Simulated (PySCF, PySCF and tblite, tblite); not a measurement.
**C₄H₈B₂F₃−: a path driven as rotation about a bond, and NMR exchange**

Aim: the barrier and rate of rotation about a bond in C₄H₈B₂F₃− (`CC[BH2-]/C(F)=C\B(F)F`), and what it does to NMR lines.

Computed with tblite 0.8.0 (tight binding) and PySCF 2.14.0 (DFT, with response routines of our own); each step states its level. Atoms count from 0 throughout.

## Step 1: The starting structure

17 atoms, charge -1, multiplicity 1; geometry from: force field or distance geometry start.

Bonds of the start (Å): B2–C3 1.58, B2–H14 1.20, B2–H15 1.18, B6–F7 1.45, B6–F8 1.44, C0–C1 1.52, C0–H10 1.11, C0–H11 1.11, C0–H9 1.12, C1–B2 1.63, C1–H12 1.13, C1–H13 1.10, C3–C5 1.35, C3–F4 1.37, C5–B6 1.58, C5–H16 1.09.

## Step 2: GFN2-xTB relaxation, start minimum

What the job is given:

```
{"job": {"xc": "GFN2-xTB", "basis": "xTB", "kind": "relax"}, "charge": -1, "multiplicity": 1}
C     -2.483400    -0.134200    -0.133200
C     -1.482200     1.013900    -0.178200
B      0.029300     0.480200    -0.465600
C      0.707300    -0.156800     0.808600
F     -0.000200    -0.194500     1.986400
C      1.945200    -0.686000     0.827800
B      2.955800    -0.756500    -0.390400
F      4.259900    -1.355100    -0.183300
F      2.625900    -0.239600    -1.690400
H     -3.506500     0.279000     0.079200
H     -2.241400    -0.860400     0.666200
H     -2.524800    -0.660600    -1.109000
H     -1.504900     1.561200     0.806300
H     -1.763500     1.720100    -0.973300
H      0.674600     1.418900    -0.828500
H     -0.015200    -0.319900    -1.336600
H      2.317100    -1.097700     1.767600
```

Command:

```bash
$ OMP_NUM_THREADS=1 python ens_run.py task.json out
```

The driver reads the study from task.json and runs its stages one after another.

The program printed:

```text
step      E/eV     max force
  0    -805.01357    3.101
  1    -805.31160    2.216
  2    -805.53970    1.422
  3    -805.60027    0.685
  4    -805.62649    0.293
  5    -805.63551    0.216
  6    -805.64019    0.169
  7    -805.64455    0.183
  8    -805.64866    0.194
  9    -805.65191    0.176
 10    -805.65421    0.121
 11    -805.65629    0.134
 12    -805.65854    0.148
 13    -805.66071    0.120
 14    -805.66250    0.123
 15    -805.66424    0.132
 16    -805.66658    0.154
 17    -805.66980    0.164
 18    -805.67345    0.180
 19    -805.67661    0.188
 20    -805.67889    0.122
 21    -805.68040    0.088
 22    -805.68139    0.072
 23    -805.68205    0.080
 24    -805.68255    0.063
 25    -805.68301    0.057
 26    -805.68341    0.050
 27    -805.68370    0.037
 28    -805.68391    0.037
 29    -805.68408    0.039
 30    -805.68426    0.041
 31    -805.68443    0.041
 32    -805.68459    0.033
 33    -805.68477    0.037
 34    -805.68500    0.040
 35    -805.68529    0.050
 36    -805.68555    0.043
 37    -805.68573    0.031
 38    -805.68587    0.030
 39    -805.68605    0.041
 40    -805.68631    0.061
 41    -805.68662    0.061
 42    -805.68689    0.040
 43    -805.68706    0.038
 44    -805.68717    0.036
 45    -805.68728    0.033
 46    -805.68743    0.032
 47    -805.68760    0.034
 48    -805.68776    0.031
 49    -805.68789    0.030
 50    -805.68801    0.026
 51    -805.68815    0.028
 52    -805.68832    0.034
 53    -805.68849    0.032
 54    -805.68863    0.031
 55    -805.68875    0.030
 56    -805.68887    0.026
 57    -805.68899    0.033
 58    -805.68908    0.034
 59    -805.68916    0.029
 60    -805.68924    0.028
 61    -805.68936    0.027
 62    -805.68947    0.025
 63    -805.68956    0.020
 64    -805.68962    0.020
 65    -805.68970    0.023
 66    -805.68982    0.034
 67    -805.68998    0.033
 68    -805.69014    0.033
 69    -805.69028    0.034
 70    -805.69046    0.036
 71    -805.69076    0.058
 72    -805.69120    0.064
 73    -805.69158    0.039
 74    -805.69178    0.032
 75    -805.69190    0.029
 76    -805.69201    0.032
 77    -805.69215    0.035
 78    -805.69228    0.028
 79    -805.69240    0.031
 80    -805.69254    0.032
 81    -805.69274    0.044
 82    -805.69304    0.055
 83    -805.69342    0.057
 84    -805.69388    0.061
 85    -805.69442    0.078
 86    -805.69526    0.069
 87    -805.69633    0.078
 88    -805.69707    0.046
 89    -805.69755    0.074
 90    -805.69800    0.064
 91    -805.69847    0.074
 92    -805.69912    0.055
 93    -805.69944    0.035
 94    -805.69969    0.029
 95    -805.69992    0.032
 96    -805.70022    0.045
 97    -805.70052    0.052
 98    -805.70073    0.054
 99    -805.70104    0.049
100    -805.70145    0.046
101    -805.70184    0.036
102    -805.70229    0.040
103    -805.70262    0.049
104    -805.70294    0.061
105    -805.70340    0.061
106    -805.70392    0.056
107    -805.70435    0.048
108    -805.70460    0.046
109    -805.70490    0.040
110    -805.70513    0.033
111    -805.70536    0.030
112    -805.70553    0.037
113    -805.70575    0.049
114    -805.70609    0.058
115    -805.70666    0.061
116    -805.70736    0.065
117    -805.70801    0.065
118    -805.70861    0.058
119    -805.70889    0.092
120    -805.70973    0.050
121    -805.71041    0.067
122    -805.71220    0.091
123    -805.71311    0.097
124    -805.71499    0.076
125    -805.71564    0.150
126    -805.71384    0.242
127    -805.71670    0.075
128    -805.71711    0.078
129    -805.71840    0.109
130    -805.71910    0.090
131    -805.72011    0.064
132    -805.72055    0.049
133    -805.72117    0.051
134    -805.72139    0.029
135    -805.72154    0.032
136    -805.72168    0.031
137    -805.72187    0.039
138    -805.72200    0.027
139    -805.72212    0.027
140    -805.72223    0.025
141    -805.72234    0.025
142    -805.72245    0.024
143    -805.72253    0.023
144    -805.72262    0.025
145    -805.72275    0.030
146    -805.72291    0.032
147    -805.72310    0.030
148    -805.72330    0.035
149    -805.72350    0.038
150    -805.72371    0.043
151    -805.72395    0.039
152    -805.72428    0.047
153    -805.72480    0.056
154    -805.72525    0.052
155    -805.72560    0.055
156    -805.72591    0.042
157    -805.72617    0.053
158    -805.72648    0.066
159    -805.72684    0.060
160    -805.72734    0.045
161    -805.72757    0.041
162    -805.72785    0.045
163    -805.72821    0.041
164    -805.72850    0.063
165    -805.72883    0.046
166    -805.72899    0.051
167    -805.72926    0.032
168    -805.72943    0.029
169    -805.72962    0.034
170    -805.72977    0.029
171    -805.72989    0.029
172    -805.73000    0.027
173    -805.73016    0.029
174    -805.73034    0.035
175    -805.73051    0.031
176    -805.73063    0.029
177    -805.73072    0.022
178    -805.73079    0.031
179    -805.73087    0.026
180    -805.73094    0.021
181    -805.73099    0.017
182    -805.73104    0.024
183    -805.73110    0.028
184    -805.73116    0.021
185    -805.73122    0.022
186    -805.73130    0.023
187    -805.73139    0.033
188    -805.73149    0.032
189    -805.73157    0.019
190    -805.73163    0.015
191    -805.73166    0.012
192    -805.73169    0.013
193    -805.73171    0.012
194    -805.73172    0.010
195    -805.73174    0.011
196    -805.73176    0.013
197    -805.73178    0.013
198    -805.73180    0.012
199    -805.73182    0.011
200    -805.73184    0.010
201    -805.73186    0.011
202    -805.73189    0.013
203    -805.73191    0.013
204    -805.73192    0.009
205    -805.73193    0.006
206    -805.73193    0.007
207    -805.73194    0.009
208    -805.73195    0.009
209    -805.73195    0.007
210    -805.73195    0.003
211    -805.73195    0.003
```

Relaxing gained 0.718 eV and moved the atoms by 1.15 Å on average (rms).

## Step 3: Relaxed scan, rotation

What the job is given:

```
{"job": {"xc": "GFN2-xTB", "basis": "xTB", "coordinate": [["t", [7, 6, 5, 3], 0.25], ["t", [7, 6, 5, 16], 0.25], ["t", [8, 6, 5, 3], 0.25], ["t", [8, 6, 5, 16], 0.25]], "kind": "drive"}, "charge": -1, "multiplicity": 1}
C     -1.722765    -0.607173    -0.391487
C     -1.499673     0.872631    -0.105132
B      0.074133     1.364557    -0.330584
C      0.923539     0.628136     0.800307
F      0.852365     1.208841     2.050146
C      1.660872    -0.511318     0.804271
B      1.965739    -1.431951    -0.345226
F      2.690989    -2.562610    -0.134024
F      1.649607    -1.333651    -1.636589
H     -2.774895    -0.895631    -0.280244
H     -1.129059    -1.220686     0.285557
H     -1.407752    -0.842054    -1.406286
H     -1.828107     1.086761     0.917545
H     -2.147916     1.455579    -0.768097
H      0.139276     2.559206    -0.148048
H      0.466015     1.058346    -1.422984
H      2.080636    -0.816952     1.764619
```

The program printed:

```text
point  coordinate     E/eV
  0    -72.900     -805.71503
  1    -58.100     -805.67267
  2    -43.300     -805.60731
  3    -28.200     -805.53618
  4    -12.000     -805.68191
  5      2.300     -805.73753
  6     16.600     -805.69006
  7     30.800     -805.55642
  8     47.900     -805.60513
  9     62.800     -805.67487
 10     77.600     -805.71192
 11     92.400     -805.72326
```

The highest point is number 3, 4.1 kcal/mol above the first.

## Step 4: Nudged elastic band, leg 1

Changed since step 3:

```diff
@@ -1,2 +1,2 @@
-{"job": {"xc": "GFN2-xTB", "basis": "xTB", "coordinate": [["t", [7, 6, 5, 3], 0.25], ["t", [7, 6, 5, 16], 0.25], ["t", [8, 6, 5, 3], 0.25], ["t", [8, 6, 5, 16], 0.25]], "kind": "drive"}, "charge": -1, "multiplicity": 1}
+{"job": {"xc": "GFN2-xTB", "basis": "xTB", "kind": "neb"}, "charge": -1, "multiplicity": 1}
 C     -1.722765    -0.607173    -0.391487
```

The program printed:

```text
image   E - E0 / eV
  0       0.0000
  1       0.0434
  2       0.1510
  3       0.2196
  4       0.0450
  5       0.0054
  6      -0.0110
```

The highest point is number 3, 5.1 kcal/mol above the first.

## Step 5: Saddle search, leg 1

What the job is given:

```
{"job": {"xc": "GFN2-xTB", "basis": "xTB", "kind": "saddle"}, "charge": -1, "multiplicity": 1}
C     -1.741061    -0.688659    -0.278190
C     -1.484887     0.802497    -0.082647
B      0.098374     1.222091    -0.317236
C      0.948920     0.693640     0.934978
F      0.849567     1.320998     2.165279
C      1.707156    -0.403941     0.891036
B      1.870876    -1.147712    -0.455705
F      1.349670    -2.365455    -0.686849
F      2.774290    -0.854295    -1.401873
H     -2.787099    -0.961500    -0.096255
H     -1.113620    -1.267823     0.396756
H     -1.484058    -0.985651    -1.294285
H     -1.800546     1.077690     0.930009
H     -2.137557     1.358245    -0.766941
H      0.216906     2.413826    -0.468012
H      0.556847     0.584708    -1.261957
H      2.176221    -0.798660     1.791894
```

The program printed:

```text
step      E/eV     max force
  0    -805.51232   0.0302
  1    -805.51686   0.0663
  2    -805.51339   0.0284
  3    -805.51597   0.0333
  4    -805.51888   0.0407
  5    -805.52168   0.0350
  6    -805.52472   0.0359
  7    -805.52740   0.0538
  8    -805.52935   0.0860
  9    -805.53071   0.0677
 10    -805.52946   0.2685
 11    -805.53146   0.0181
 12    -805.53197   0.0398
 13    -805.53172   0.0085
 14    -805.53199   0.0152
 15    -805.53220   0.0079
 16    -805.53231   0.0078
 17    -805.53232   0.0000
lowest wavenumbers (cm-1): -127.6 35.3 68.2 106.7 115.3 150.1
```

Point group C1; 1 imaginary mode, 128i cm⁻¹, carried by F7, B2, F8, H15. Steps downhill from it reached both ends.

## Step 6: Nudged elastic band, leg 2

What the job is given:

```
{"job": {"xc": "GFN2-xTB", "basis": "xTB", "kind": "neb"}, "charge": -1, "multiplicity": 1}
C     -1.849005    -0.659273     0.019735
C     -1.467833     0.783744    -0.303796
B      0.129937     1.084224    -0.203052
C      0.879530     0.477846     1.071329
F      0.661976     0.906451     2.376378
C      1.756347    -0.479139     0.807615
B      1.764806    -0.710246    -0.764876
F      1.284385    -1.903647    -1.274248
F      2.897208    -0.358492    -1.479657
H     -2.922641    -0.835310    -0.097930
H     -1.573723    -0.897355     1.045363
H     -1.311451    -1.342620    -0.633501
H     -2.002013     1.446473     0.386930
H     -1.840946     1.027229    -1.305280
H      0.430920     2.204110    -0.488455
H      0.773589     0.280384    -1.093462
H      2.354337    -0.981366     1.560900
```

The program printed:

```text
image   E - E0 / eV
  0       0.0000
  1       0.1143
  2       0.2374
  3       0.1163
  4       0.0374
  5       0.0192
  6       0.0110
```

The highest point is number 2, 5.5 kcal/mol above the first.

## Step 7: Saddle search, leg 2

What the job is given:

```
{"job": {"xc": "GFN2-xTB", "basis": "xTB", "kind": "saddle"}, "charge": -1, "multiplicity": 1}
C     -1.954552    -0.661971     0.002336
C     -1.573207     0.798507    -0.227721
B      0.046535     1.103040    -0.224839
C      0.885671     0.424771     0.965468
F      0.724433     0.848637     2.271293
C      1.918848    -0.400314     0.746020
B      2.122724    -1.014453    -0.644878
F      1.261947    -1.824114    -1.271169
F      3.315786    -1.038909    -1.275629
H     -3.027809    -0.831882    -0.148307
H     -1.706896    -0.964830     1.019224
H     -1.406336    -1.307682    -0.680383
H     -2.099647     1.409508     0.514642
H     -1.969776     1.101140    -1.204535
H      0.243060     2.295868    -0.143530
H      0.590321     0.687317    -1.239826
H      2.628898    -0.624632     1.541834
```

The program printed:

```text
step      E/eV     max force
  0    -805.50546   0.0525
  1    -805.52676   0.0867
  2    -805.53460   0.2050
  3    -805.53203   0.0487
  4    -805.53650   0.0637
  5    -805.53902   0.0938
  6    -805.54037   0.0353
  7    -805.54058   0.0230
  8    -805.54066   0.0082
  9    -805.54067   0.0033
lowest wavenumbers (cm-1): -107.2 43.1 62.9 108.5 137.8 164.4
```

Point group C1; 1 imaginary mode, 107i cm⁻¹, carried by F8, F7, C1. Steps downhill from it reached both ends.

## Step 8: Shieldings, start: PBE0/pcSseg-1 in benzene

What the job is given:

```
{"job": {"kind": "nmr", "xc": "PBE0", "basis": "pcSseg-1", "solvent": "benzene", "pop": false}, "charge": -1, "multiplicity": 1}
C     -1.722765    -0.607173    -0.391487
C     -1.499673     0.872631    -0.105132
B      0.074133     1.364557    -0.330584
C      0.923539     0.628136     0.800307
F      0.852365     1.208841     2.050146
C      1.660872    -0.511318     0.804271
B      1.965739    -1.431951    -0.345226
F      2.690989    -2.562610    -0.134024
F      1.649607    -1.333651    -1.636589
H     -2.774895    -0.895631    -0.280244
H     -1.129059    -1.220686     0.285557
H     -1.407752    -0.842054    -1.406286
H     -1.828107     1.086761     0.917545
H     -2.147916     1.455579    -0.768097
H      0.139276     2.559206    -0.148048
H      0.466015     1.058346    -1.422984
H      2.080636    -0.816952     1.764619
```

The program printed:

```text
coarse grid: 14736 points
cycle   1  E = -505.8663938500  dE =  7.427e-01  |g| = 8.663e-01  |ddm| = 3.540e+00
cycle   2  E = -505.8047318390  dE =  6.166e-02  |g| = 1.099e+00  |ddm| = 1.546e+00
cycle   3  E = -506.0218567839  dE = -2.171e-01  |g| = 1.077e-01  |ddm| = 8.117e-01
cycle   4  E = -506.0244681492  dE = -2.611e-03  |g| = 3.379e-02  |ddm| = 1.146e-01
cycle   5  E = -506.0246914541  dE = -2.233e-04  |g| = 1.234e-02  |ddm| = 3.243e-02
cycle   6  E = -506.0247193895  dE = -2.794e-05  |g| = 3.080e-03  |ddm| = 1.102e-02
cycle   7  E = -506.0247211247  dE = -1.735e-06  |g| = 7.057e-04  |ddm| = 3.107e-03
final grid: 145040 points
cycle   8  E = -506.0898730901  dE = -6.761e-05  |g| = 8.805e-03  |ddm| = 3.427e-02
cycle   9  E = -506.0898602115  dE =  1.288e-05  |g| = 1.174e-02  |ddm| = 1.736e-02
cycle  10  E = -506.0898922696  dE = -3.206e-05  |g| = 1.350e-03  |ddm| = 9.761e-03
cycle  11  E = -506.0898925785  dE = -3.089e-07  |g| = 3.057e-04  |ddm| = 1.011e-03
cycle  12  E = -506.0898925956  dE = -1.710e-08  |g| = 9.484e-05  |ddm| = 2.703e-04
cycle  13  E = -506.0898925977  dE = -2.076e-09  |g| = 3.001e-05  |ddm| = 1.031e-04
cycle  14  E = -506.0898925979  dE = -2.003e-10  |g| = 7.337e-06  |ddm| = 3.215e-05
converged SCF energy = -506.0898925979

GIAO shielding tensors (ppm)
atom      isotropic    diamagn.    paramagn.     s11        s22        s33       span
  0 C      170.374     248.151     -77.777    155.534    170.415    185.172     29.638
  1 C      171.928     246.229     -74.301    166.250    170.793    178.742     12.492
  2 B      130.728     186.006     -55.278    122.553    131.911    137.720     15.167
  3 C      -63.642     253.509    -317.151   -258.557     16.665     50.966    309.524
  4 F      174.306     478.648    -304.342     21.027    184.647    317.243    296.216
  5 C       93.467     258.876    -165.409      3.283    127.740    149.378    146.095
  6 B       72.713     192.365    -119.652     41.394     81.214     95.531     54.137
  7 F      261.901     468.248    -206.347    135.150    309.888    340.665    205.515
  8 F      268.415     471.947    -203.532    133.841    297.235    374.169    240.328
  9 H       30.754      29.779       0.975     25.609     28.488     38.165     12.557
 10 H       30.639      32.905      -2.266     26.462     30.864     34.592      8.131
 11 H       31.074      31.782      -0.709     27.202     29.626     36.393      9.191
 12 H       31.667      31.793      -0.127     27.683     29.907     37.410      9.727
 13 H       31.256      30.911       0.345     26.639     29.793     37.335     10.696
 14 H       30.505      30.424       0.081     28.009     29.931     33.575      5.566
 15 H       30.433      31.879      -1.446     27.856     31.451     31.993      4.137
 16 H       26.993      30.936      -3.943     24.483     25.423     31.073      6.589
```

It took 28 s on 1 thread of Arm Neoverse V1, shared host; peak memory 0.97 GiB.

Key values: HOMO -4.88 eV, LUMO 1.14 eV.

## Step 9: Shieldings, saddle of leg 1: PBE0/pcSseg-1 in benzene

What the job is given:

```
{"job": {"kind": "nmr", "xc": "PBE0", "basis": "pcSseg-1", "solvent": "benzene", "pop": false}, "charge": -1, "multiplicity": 1}
C     -1.863928    -0.617449    -0.073162
C     -1.514312     0.864821    -0.163644
B      0.102007     1.154757    -0.349764
C      0.886168     0.536193     0.905389
F      0.635053     1.007896     2.181242
C      1.718450    -0.506932     0.824877
B      2.095393    -1.091372    -0.549077
F      1.855157    -2.371402    -0.890584
F      2.930242    -0.533933    -1.434629
H     -2.944541    -0.785954     0.005276
H     -1.386877    -1.065735     0.797183
H     -1.499331    -1.143818    -0.954377
H     -1.885254     1.362894     0.738777
H     -2.068257     1.299292    -1.004378
H      0.305838     2.340641    -0.452074
H      0.530092     0.527539    -1.310075
H      2.104100    -0.977437     1.729022
```

The program printed:

```text
coarse grid: 14736 points
cycle   1  E = -505.8585911537  dE =  7.550e-01  |g| = 8.624e-01  |ddm| = 3.558e+00
cycle   2  E = -505.8062756665  dE =  5.232e-02  |g| = 1.079e+00  |ddm| = 1.562e+00
cycle   3  E = -506.0134791050  dE = -2.072e-01  |g| = 1.050e-01  |ddm| = 7.995e-01
cycle   4  E = -506.0158342021  dE = -2.355e-03  |g| = 3.373e-02  |ddm| = 1.079e-01
cycle   5  E = -506.0160463605  dE = -2.122e-04  |g| = 1.314e-02  |ddm| = 3.394e-02
cycle   6  E = -506.0160809333  dE = -3.457e-05  |g| = 2.825e-03  |ddm| = 1.256e-02
cycle   7  E = -506.0160825378  dE = -1.604e-06  |g| = 8.186e-04  |ddm| = 3.136e-03
final grid: 145040 points
cycle   8  E = -506.0816503486  dE = -6.799e-05  |g| = 8.963e-03  |ddm| = 3.513e-02
cycle   9  E = -506.0816378634  dE =  1.249e-05  |g| = 1.203e-02  |ddm| = 1.734e-02
cycle  10  E = -506.0816692566  dE = -3.139e-05  |g| = 1.236e-03  |ddm| = 9.469e-03
cycle  11  E = -506.0816695110  dE = -2.544e-07  |g| = 2.983e-04  |ddm| = 9.435e-04
cycle  12  E = -506.0816695275  dE = -1.650e-08  |g| = 1.017e-04  |ddm| = 2.918e-04
cycle  13  E = -506.0816695300  dE = -2.452e-09  |g| = 3.138e-05  |ddm| = 1.140e-04
cycle  14  E = -506.0816695302  dE = -2.173e-10  |g| = 8.724e-06  |ddm| = 3.443e-05
converged SCF energy = -506.0816695302

GIAO shielding tensors (ppm)
atom      isotropic    diamagn.    paramagn.     s11        s22        s33       span
  0 C      169.008     247.793     -78.785    155.144    168.072    183.808     28.664
  1 C      173.349     246.635     -73.286    166.551    176.279    177.218     10.667
  2 B      125.030     186.781     -61.751    117.778    127.918    129.393     11.615
  3 C      -38.828     253.682    -292.510   -195.284     22.710     56.090    251.373
  4 F      235.632     478.669    -243.037     75.410    239.629    391.856    316.447
  5 C       91.382     263.739    -172.356     -2.956    135.064    142.040    144.996
  6 B       73.865     190.435    -116.570     49.690     80.204     91.700     42.010
  7 F      249.928     469.054    -219.126     95.656    293.843    360.286    264.630
  8 F      252.167     466.531    -214.364    110.409    292.278    353.813    243.404
  9 H       30.675      29.606       1.068     25.698     28.387     37.939     12.242
 10 H       30.652      32.437      -1.785     26.504     30.714     34.739      8.234
 11 H       31.123      31.944      -0.822     27.194     29.882     36.292      9.098
 12 H       31.486      31.698      -0.212     27.962     29.432     37.063      9.101
 13 H       31.458      31.275       0.182     26.917     29.767     37.690     10.773
 14 H       30.116      30.693      -0.576     28.107     29.623     32.619      4.512
 15 H       30.676      33.463      -2.787     26.983     31.181     33.864      6.881
 16 H       27.176      30.991      -3.815     24.317     25.984     31.225      6.907
```

Wall time 28 s (1 thread of Arm Neoverse V1, shared host); peak memory 1 GiB.

In short: HOMO -4.72 eV, LUMO 1.92 eV.

(Continued in part 2 of 2.)
